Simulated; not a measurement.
# AuCl2: a trial structure relaxed, part 3 of 3

Where does AuCl2 go from the start given, MgGa2 type (P6_3/mmc, No. 194)?

DFT PBE, scalar-relativistic, plane waves, PAW. Earlier steps stand in the parts before.

## 4. Second relaxation, mesh chosen anew

input.yaml reads:

```yaml
crystal:
  lattice:
    - [3.6805933801, 0.0, 0.0]
    - [-1.8402966901, 3.1874873682, 0.0]
    - [0.0, 0.0, 14.1278045868]
  atoms:
    - { symbol: Au, position: [0.0, 0.0, 0.25] }
    - { symbol: Au, position: [0.0, 0.0, 0.75] }
    - { symbol: Cl, position: [0.3333333333, 0.6666666667, 0.3634267598] }
    - { symbol: Cl, position: [0.6666666667, 0.3333333333, 0.8634267598] }
    - { symbol: Cl, position: [0.3333333333, 0.6666666667, 0.1365732402] }
    - { symbol: Cl, position: [0.6666666667, 0.3333333333, 0.6365732402] }
basis:
  ecutwfc: 420
kpoints:
  mp_grid: { grid: [12, 12, 4] }
hamiltonian:
  xc: pbe
scf:
  occupations: { method: gaussian, width: 0.1 }
output:
  forces: true
  stress: true
  eigenvalues: true
  write_density: true
  write_potential: true
  elf: true
  volumetric_format: npy
relax:
  adjacent_minimum: "off"
  f_tol: 0.01
  max_steps: 80
  cell: { stress_tol: 0.05 }
```

On the command line:

```sh
dft run input.yaml --threads 1 --pin off --max-ram 2560MiB --backend cpu --events-out ev --progress --plain --runs-dir out
```

What it wrote:

```text
Warning: RAYON_NUM_THREADS=1 ignored (pool sized by the plan → 1); use --threads N
Engine: dft, x86_64-unknown-linux-gnu
Pseudopotentials: kind: paw
Pseudopotential: Au, paw, valence charge 19, recommended cutoff 420 eV (normal), Au.paw
Pseudopotential: Cl, paw, valence charge 7, recommended cutoff 420 eV (normal), Cl.paw
Functional definition: PBE
  parameter kappa = 0.804
  parameter beta = 0.06672455060314922
  exchange = pbe_x(kappa = kappa, mu = beta*pi^2/3)
  correlation = pbe_c(beta = beta)
Crystal: 6 atoms, lattice volume = 165.745 Å³
Basis set: ecut = 420 eV, 3251 PW (Γ), exchange–correlation on 50×50×192 points (8 copies of the dense FFT grid, shifted against one another)
Bands: 40, of which v1, the nominal top of the filled ones, is band 33 counted from 1 (32 counted from 0)
Symmetry: 24 space group operations
Space group: P63/mmc (ITA 194), of the structure as read, at distance tolerance 5.5e-5 Å
k-points: 57 of 576
Non-local potential: Au, projectors of the file, l = 0: 3, l = 1: 2, l = 2: 2, l = 3: 1
Non-local potential: Cl, projectors of the file, l = 0: 2, l = 1: 2, l = 2: 2
PAW form: soft (Blöchl's): semilocal exchange-correlation on the pseudo side does not see the compensation charge
PAW one-centre angular grid: Au, 590 points (default); XC on 64 Gauss nodes
PAW one-centre angular grid: Cl, 110 points (default); XC on 64 Gauss nodes
Initial density: superposition of atomic densities (neutral atoms: chi_scale 0, normalization atom), corrected by the library's trained network
Initial wavefunctions: pseudopotential atomic-orbital guess
Functional: x = pbe(κ = 0.804, μ = 0.2195149727645171), c = pbe(β = 0.06672455060314922)
SCF iter   1: F=—  HF=-30615.953052 eV  |F-HF|=—  |Δ(HF+E_count)|=         —  Δρ=4.14e-3  dr2=3.60e-2  ethr=1.77e-3  ⟨swp⟩=6.6  Hψ=9307  notcnv=0  defer=57
preconditioner: auto → LDOS  [metal: Δε(μ)=0.017 eV  Ē_g=9.667 eV  σ=0.100 eV  W_gap=0.10  n_scr=40 (ndim 8)  ℏωp=20.4 eV  f_vac=0.217  D(μ)=13.02/eV (n_scr^D=148)  β→1.0]
SCF iter   2: F=—  HF=-30615.949147 eV  |F-HF|=—  |Δ(HF+E_count)|=   3.90e-3  Δρ=2.29e-3  dr2=1.86e-2  ethr=5.46e-5  ⟨swp⟩=2.2  Hψ=4245  notcnv=0  defer=108
SCF iter   3: F=—  HF=-30615.948678 eV  |F-HF|=—  |Δ(HF+E_count)|=   4.70e-4  Δρ=2.27e-3  dr2=1.19e-2  ethr=2.82e-5  ⟨swp⟩=2.1  Hψ=3322  notcnv=0  defer=108
SCF iter   4: F=—  HF=-30615.947272 eV  |F-HF|=—  |Δ(HF+E_count)|=   1.41e-3  Δρ=1.39e-3  dr2=6.34e-3  ethr=1.80e-5  ⟨swp⟩=2.3  Hψ=3533  notcnv=0  defer=108
SCF iter   5: F=—  HF=-30615.946696 eV  |F-HF|=—  |Δ(HF+E_count)|=   5.76e-4  Δρ=6.65e-4  dr2=1.06e-3  ethr=9.60e-6  ⟨swp⟩=2.1  Hψ=3184  notcnv=0  defer=108
SCF iter   6: F=—  HF=-30615.946550 eV  |F-HF|=—  |Δ(HF+E_count)|=   1.46e-4  Δρ=1.59e-4  dr2=4.71e-5  ethr=1.61e-6  ⟨swp⟩=2.4  Hψ=3530  notcnv=0  defer=108
SCF iter   7: F=—  HF=-30615.946547 eV  |F-HF|=—  |Δ(HF+E_count)|=   2.23e-6  Δρ=2.38e-5  dr2=7.56e-7  ethr=7.14e-8  ⟨swp⟩=2.1  Hψ=3498  notcnv=0  defer=108
SCF iter   8: F=-30615.946548 eV  HF=-30615.946548 eV  |F-HF|=4.30e-8  |Δ(HF+E_count)|=   4.10e-7  Δρ=8.66e-6  dr2=9.58e-8  ethr=1.52e-10  ⟨swp⟩=13.7  Hψ=18275  notcnv=0
SCF 1 converged in 8 iterations: F = -30615.946548 eV  dr2 = 9.58e-8
relax step   1: F+E_penalty+E_count = -30615.94654769 eV  Δ(F+E_penalty+E_count) = +0.000e0 eV  max|allowed force component| = 3.466e-3 eV/Å  Δτ_max = 0.0000 Å  P = -0.009 GPa  Ω = 165.745 Å³  (8 SCF iters, dr2 threshold 1.00e-7 eV, accepted)
Initial density: handed on by an earlier stage of this run
Initial wavefunctions: pseudopotential atomic-orbital guess (no wavefunctions were taken with the density)
iter 1 solved again at ethr=2.75e-7 eV; its pass at ethr=3.10e-3 eV (dr2=1.82e-4 eV) is discarded
SCF iter   1: F=—  HF=-30615.946541 eV  |F-HF|=—  |Δ(HF+E_count)|=         —  Δρ=8.78e-6  dr2=9.84e-8  ethr=2.75e-7  ⟨swp⟩=3.1  Hψ=15014  notcnv=0
eigensolver tolerance schedule: the retry pair's looser diagonalisation over-reported the residual by 1845.24 of it (diagonalisation noise at 0.20 of the residual, at the tolerance the schedule requests for it); recorded, not acted on — ethr = c·dr2/N_el stays at c = 1.0e-1
preconditioner: auto → LDOS  [metal: Δε(μ)=0.015 eV  Ē_g=9.699 eV  σ=0.100 eV  W_gap=0.09  n_scr=40 (ndim 8)  ℏωp=20.4 eV  f_vac=0.217  D(μ)=13.39/eV (n_scr^D=148)  β→1.0]
SCF iter   2: F=—  HF=-30615.946548 eV  |F-HF|=—  |Δ(HF+E_count)|=   6.43e-6  Δρ=5.65e-6  dr2=3.80e-8  ethr=1.49e-10  ⟨swp⟩=3.0  Hψ=5090  notcnv=0
SCF iter   3: F=—  HF=-30615.946548 eV  |F-HF|=—  |Δ(HF+E_count)|=   1.03e-8  Δρ=1.16e-6  dr2=3.16e-9  ethr=5.76e-11  ⟨swp⟩=2.6  Hψ=4032  notcnv=0
SCF iter   4: F=—  HF=-30615.946548 eV  |F-HF|=—  |Δ(HF+E_count)|=  7.42e-10  Δρ=7.45e-7  dr2=1.47e-9  ethr=4.78e-12  ⟨swp⟩=2.4  Hψ=3556  notcnv=0
SCF iter   5: F=—  HF=-30615.946548 eV  |F-HF|=—  |Δ(HF+E_count)|=    0.00e0  Δρ=5.54e-7  dr2=1.06e-9  ethr=2.22e-12  ⟨swp⟩=1.0  Hψ=2280  notcnv=0
SCF iter   6: F=—  HF=-30615.946548 eV  |F-HF|=—  |Δ(HF+E_count)|=  1.38e-10  Δρ=3.39e-7  dr2=2.40e-10  ethr=1.61e-12  ⟨swp⟩=2.4  Hψ=3486  notcnv=0
SCF iter   7: F=-30615.946548 eV  HF=-30615.946548 eV  |F-HF|=1.09e-11  |Δ(HF+E_count)|=  1.82e-11  Δρ=1.04e-7  dr2=3.31e-11  ethr=1.00e-12  ⟨swp⟩=5.1  Hψ=12067  notcnv=0
SCF 2 converged in 7 iterations: F = -30615.946548 eV  dr2 = 3.31e-11
relax step   2: F+E_penalty+E_count = -30615.94654772 eV  Δ(F+E_penalty+E_count) = -3.518e-8 eV  max|allowed force component| = 3.483e-3 eV/Å  Δτ_max = 0.0000 Å  P = -0.009 GPa  Ω = 165.745 Å³  stress off target by 2.73e-2 GPa  SCF on the basis re-selected at this cell (its energy is not comparable with the rows above)  (7 SCF iters)
basis re-selected at this cell: Δ(F+E_penalty+E_count) = -3.518e-8 eV, ΔP = +0.000 GPa vs the last step (what re-selecting the basis moved, of the pressure what is left beyond the Pulay correction that the steps carried, after the strain that the cell walked since its last selection, with what the two solves' SCF thresholds leave and, on support functions, any second-order correction that the steps lacked; it is no measure of the basis error at this ecutwfc). This SCF's stress stands 2.73e-2 GPa from its target on what of the cell is left free (relax.cell.stress_tol is 5.00e-2 GPa) and its largest allowed force component is 3.48e-3 eV/Å (relax.f_tol is 1.00e-2 eV/Å): within both
SCF converged after 7 iterations
Free energy (F): -30615.946548 eV
Harris-Foulkes:  -30615.946548 eV  (|F-HF|=1.09e-11)
Internal energy: -30615.879595 eV  (E = F + TS)
E sigma→0 (E₀):  -30615.913071 eV
Entropy (-TS):   -0.066953 eV (-11.159 meV/atom)
Fermi energy:    4.007803 eV
--- Per-component energies (eV) ---
  E_band       = -1040.156523
  E_kinetic    = 1844.669156
  E_local      = -9542.075297  (includes V_loc(G=0)·N_el)
  E_nonlocal   = 268.088733
  E_hartree    = 4064.255297
  E_xc         = -876.383982
  E_vxc        = -1027.534629  (∫ρ·V_xc dr)
  E_paw        = -22051.520275  (= ΣΔE_a)
  E_vpaw       = -711.818801  (= ΣTr[D̂ρ^β])
  E_aug_tail   = 0.003267  (compensation charges beyond the density's cutoff)
  E_ewald      = -4322.916493
  E_smearing   = -0.066953  (= −TS)
  E_closure    = -0.000000  (closes the sum)
  Σ components = -30615.946548   (vs F -30615.946548, Δ=0.00e0)
--- Forces (eV/Å), atoms counted from 1 ---
  atom   1  Au     0.00000000    -0.00000000    -0.00000000
  atom   2  Au    -0.00000000     0.00000000     0.00000000
  atom   3  Cl     0.00000000    -0.00000000    -0.00348312
  atom   4  Cl    -0.00000000     0.00000000    -0.00348312
  atom   5  Cl     0.00000000    -0.00000000     0.00348312
  atom   6  Cl     0.00000000     0.00000000     0.00348312
  max |Σ_I F_I| component: 9.25e-18 eV/Å
--- Stress (GPa, compression-positive) ---
        0.000340       0.000000       0.000000
       -0.000000       0.000340      -0.000000
        0.000000      -0.000000      -0.027259
  P = ⅓ Tr σ = -0.0089 GPa (-0.089 kbar)
--- Band table (eV; the first three rows and the last of 57) ---
  k-point 0: bands = ["-100.0388", "-100.0388", "-51.6295", "-51.6295", "-51.4504", "-51.4504", "-51.4504", "-51.4504", "-10.8631", "-10.8357", "-10.3284", "-10.2935", "-1.0488", "-0.8896", "0.3552", "0.3552", "0.3579", "0.3579", "0.7326", "0.7326", "0.7341", "0.7341", "1.7967", "1.8589", "1.9371", "2.3953", "3.5355", "3.5355", "3.5528", "3.5528", "3.6159", "3.6159", "3.6287", "3.6287", "6.0985", "6.5320", "10.0114", "10.6917", "11.9152", "13.1113"]
  k-point 1: bands = ["-100.0388", "-100.0388", "-51.6295", "-51.6295", "-51.4504", "-51.4504", "-51.4504", "-51.4504", "-10.8593", "-10.8399", "-10.3231", "-10.2984", "-1.0271", "-0.9146", "0.3556", "0.3556", "0.3575", "0.3575", "0.7328", "0.7328", "0.7338", "0.7338", "1.7991", "1.8297", "2.0231", "2.3331", "3.5377", "3.5377", "3.5499", "3.5499", "3.6182", "3.6182", "3.6271", "3.6271", "6.1631", "6.4690", "10.0883", "10.5502", "12.1163", "12.9363"]
  k-point 2: bands = ["-100.0388", "-100.0388", "-51.6295", "-51.6295", "-51.4504", "-51.4504", "-51.4504", "-51.4504", "-10.8498", "-10.8498", "-10.3105", "-10.3105", "-0.9725", "-0.9725", "0.3565", "0.3565", "0.3565", "0.3565", "0.7333", "0.7333", "0.7333", "0.7333", "1.8080", "1.8080", "2.1829", "2.1829", "3.5434", "3.5434", "3.5434", "3.5434", "3.6230", "3.6230", "3.6230", "3.6230", "6.3168", "6.3168", "10.2929", "10.2929", "12.5347", "12.5347"]
  k-point 56: bands = ["-100.0387", "-100.0387", "-51.6286", "-51.6286", "-51.4556", "-51.4556", "-51.4552", "-51.4552", "-10.3081", "-10.3081", "-10.0343", "-10.0343", "-0.5804", "-0.5804", "-0.4056", "-0.4056", "-0.0082", "-0.0082", "0.6300", "0.6300", "0.8521", "0.8521", "1.1088", "1.1088", "1.5837", "1.5837", "1.8991", "1.8991", "3.1925", "3.1925", "3.9026", "3.9026", "3.9468", "3.9468", "7.9296", "7.9296", "10.2267", "10.2267", "13.1894", "13.1894"]
--- Relaxed structure (1 steps of the walk, 1 accepted, 1 SCFs on fresh bases) ---
  F+E_penalty+E_count = -30615.94654772 eV   max|allowed force component| = 3.483e-3 eV/Å   (the final SCF, on the basis selected at the relaxed cell)
  cell:  # Å, volume = 165.7452 Å³
    - [3.6805933801188018, 2.8867515244342677e-11, 0.0]
    - [-1.8402966900844009, 3.1874873681692835, 0.0]
    - [0.0, 0.0, 14.1278045868]
  atoms:
    - { symbol: Au, position: [0.0, 0.0, 0.25] }
    - { symbol: Au, position: [0.0, 0.0, 0.75] }
    - { symbol: Cl, position: [0.3333333333333333, 0.6666666666666666, 0.36342675979999994] }
    - { symbol: Cl, position: [0.6666666666666666, 0.3333333333333333, 0.8634267597999999] }
    - { symbol: Cl, position: [0.3333333333333333, 0.6666666666666666, 0.1365732402] }
    - { symbol: Cl, position: [0.6666666666666666, 0.3333333333333333, 0.6365732402] }
```

Run time: 69 s. Hardware: 1 thread of Intel Xeon Platinum 8259CL at 2.50GHz (Skylake/Cascade Lake), shared host; peak memory 0.64 GiB.

Step by step:

| step | E - E(step 1) (eV/cell) | largest force component (eV/Å) | pressure (GPa) | volume (Å³) |
| --- | --- | --- | --- | --- |
| 1 | 0.0000 | 0.0035 | -0.01 | 165.75 |
| 2 | 0.0000 | 0.0035 | -0.01 | 165.75 |

Step 1 is the start. Step 2 repeats the geometry before it on a plane-wave basis chosen anew for that cell, so its energy need not be comparable with the rows above.

|  | before | after | change |
| --- | --- | --- | --- |
| a (Å) | 3.681 | 3.681 | 0.0 % |
| b (Å) | 3.681 | 3.681 | 0.0 % |
| c (Å) | 14.128 | 14.128 | 0.0 % |
| volume (Å³/atom) | 27.62 | 27.62 | 0.0 % |
| shortest distance (Å) | 2.661 | 2.661 | 0.0 % |
| space group (0.01 Å) | P6_3/mmc | P6_3/mmc | same |

Forces and stress were held to the start's 24 operations: a distortion of lower symmetry was not tested.

Density in a lattice plane of the grid's cell (edges 3.68 and 14.13 Å, at 0.000 of the third edge), which holds Au.

Ten even steps from ' ' (0.00 e/Å³) to '@' (14.51 e/Å³):
```
            
            
            
::          
@@--      --
::          
            
            
            
            
            
            
            
::          
@@--      --
::          
            
            
            
            
```
Columns run along the first of these edges and rows up along the second, over one cell in 6 and 20 even steps from the bottom left corner. Atoms in the plane (fractional): Au at (0.00, 0.25), Au at (0.00, 0.75).

ELF in the same plane.

Values, 12 rows by 6 columns:
```
0.01 0.05 0.47 0.67 0.47 0.05
0.27 0.17 0.37 0.67 0.37 0.17
0.77 0.57 0.23 0.06 0.23 0.57
0.27 0.17 0.37 0.66 0.37 0.17
0.01 0.05 0.47 0.66 0.47 0.05
0.00 0.00 0.00 0.01 0.00 0.00
0.01 0.05 0.47 0.66 0.47 0.05
0.27 0.17 0.37 0.66 0.37 0.17
0.77 0.57 0.23 0.06 0.23 0.57
0.27 0.17 0.37 0.67 0.37 0.17
0.01 0.05 0.47 0.67 0.47 0.05
0.00 0.00 0.00 0.00 0.00 0.00
```
Columns run along the first of these edges and rows up along the second, over one cell in 6 and 12 even steps from the bottom left corner. Atoms in the plane (fractional): Au at (0.00, 0.25), Au at (0.00, 0.75).

Both are smooth fields of the valence electrons: close to the nuclei they are not physical.

The highest ELF values outside the cores: 0.90 beside Cl, off the lines to its neighbours, 0.8 Å from Cl; 0.90 in the shell around Cl, 0.7 Å from Cl.

## 5. The same system, input altered

input.yaml, as its differences from that of step 4:

```diff
@@ -19,15 +19,7 @@
 scf:
-  occupations: { method: gaussian, width: 0.1 }
+  occupations: { method: fixed }
+  max_iter: 80
 output:
   forces: true
+  eigenvalues: true
   stress: true
-  eigenvalues: true
-  write_density: true
-  write_potential: true
-  elf: true
-  volumetric_format: npy
-relax:
-  adjacent_minimum: "off"
-  f_tol: 0.01
-  max_steps: 80
-  cell: { stress_tol: 0.05 }
```

On the command line:

```sh
dft run input.yaml --threads 1 --pin off --max-ram 2560MiB --backend cpu --events-out ev --progress --plain --runs-dir out
```

What it wrote, cut to the lines that bear on the results:

```text
Warning: RAYON_NUM_THREADS=1 ignored (pool sized by the plan → 1); use --threads N
[...]
Pseudopotentials: kind: paw
Pseudopotential: Au, paw, valence charge 19, recommended cutoff 420 eV (normal), Au.paw
Pseudopotential: Cl, paw, valence charge 7, recommended cutoff 420 eV (normal), Cl.paw
Functional definition: PBE
[...]
Crystal: 6 atoms, lattice volume = 165.745 Å³
Basis set: ecut = 420 eV, 3251 PW (Γ), exchange–correlation on 50×50×192 points (8 copies of the dense FFT grid, shifted against one another)
[...]
WARN: a fill by count may have filled part of one level: at k-index 0 the highest filled band, 3.623507 eV, and the lowest empty band, 3.623507 eV, stand 8.882e-16 eV apart, within the solve's uncertainty, 3.162e-4 eV. If they are one level, whatever splits it, however little, can move [...]
Fermi energy:    4.094247 eV
[...]
--- Forces (eV/Å), atoms counted from 1 ---
  atom   1  Au     0.00000000     0.00000000    -0.00000000
  atom   2  Au    -0.00000000     0.00000000     0.00000000
  atom   3  Cl     0.00000000    -0.00000000     0.12179332
  atom   4  Cl    -0.00000000     0.00000000     0.12179332
  atom   5  Cl     0.00000000    -0.00000000    -0.12179332
  atom   6  Cl    -0.00000000     0.00000000    -0.12179332
[...]
--- Stress (GPa, compression-positive) ---
        0.160923       0.000000      -0.000000
        0.000000       0.160923       0.000000
       -0.000000       0.000000       0.512603
  P = ⅓ Tr σ = 0.2781 GPa (2.781 kbar)
--- Band table (eV; the first three rows and the last of 57) ---
[...]
```

It took 27 s on 1 thread of Intel Xeon Platinum 8259CL at 2.50GHz (Skylake/Cascade Lake), shared host; peak memory 0.59 GiB.

## 6. Checking the result

This run ends as converged, with warnings (band overlap at count, metallic iterate, unresolved pair at count). Its log warns: «a fill by count may have filled part of one level: at k-index 0 the highest filled band, 3.623507 eV, and the lowest empty band, 3.623507 eV, stand 8.882e-16 eV apart ...»

The suspect setting: scf.occupations.method is fixed; scf.occupations.width is missing. The risk: fixed occupations where they can't hold. It still converged here, which does not make the setting sound.

To undo it: set scf.occupations.method to gaussian and scf.occupations.width to 0.1.

```
    run     ending         energy change  pressure (GPa)  gap (eV)  force (eV/Å)  cycles  time
 step 4  converged                     0             0.0      0.00          0.00       -  69 s
altered  converged  +32.0 meV/atom (σ→0)             0.3      0.00          0.12       7  27 s
```

Changing the smearing moves the energy by +32.0 meV/atom (σ→0 values), and the largest force goes from 0.00 to 0.12 eV/Å.

## 7. Results

The summary covers parts 1 to 3. Changes of volume or cell count from the first structure of part 1.

Formation energies count from the elements, computed with the same settings in runs not shown here.

| quantity | value |
| --- | --- |
| cell | a = 3.681 Å, b = 3.681 Å, c = 14.128 Å, α = 90.00°, β = 90.00°, γ = 120.00° |
| space group | P6_3/mmc (No. 194) |
| volume | 27.62 Å³/atom |
| gap on the mesh | none (metal) |
| formation energy from the elements | +0.086 eV/atom |

What this shows: The space group stayed P6_3/mmc, and from the first guess the volume went from 25.90 to 27.62 Å³/atom. The formation energy of +0.09 eV/atom is positive, so the elements lie lower than this structure; another structure of the compound can lie lower. Spin-orbit coupling is left out for Au. Layers here are held mostly by dispersion, which this level lacks, so their spacing and the stiffness across them are unreliable there.
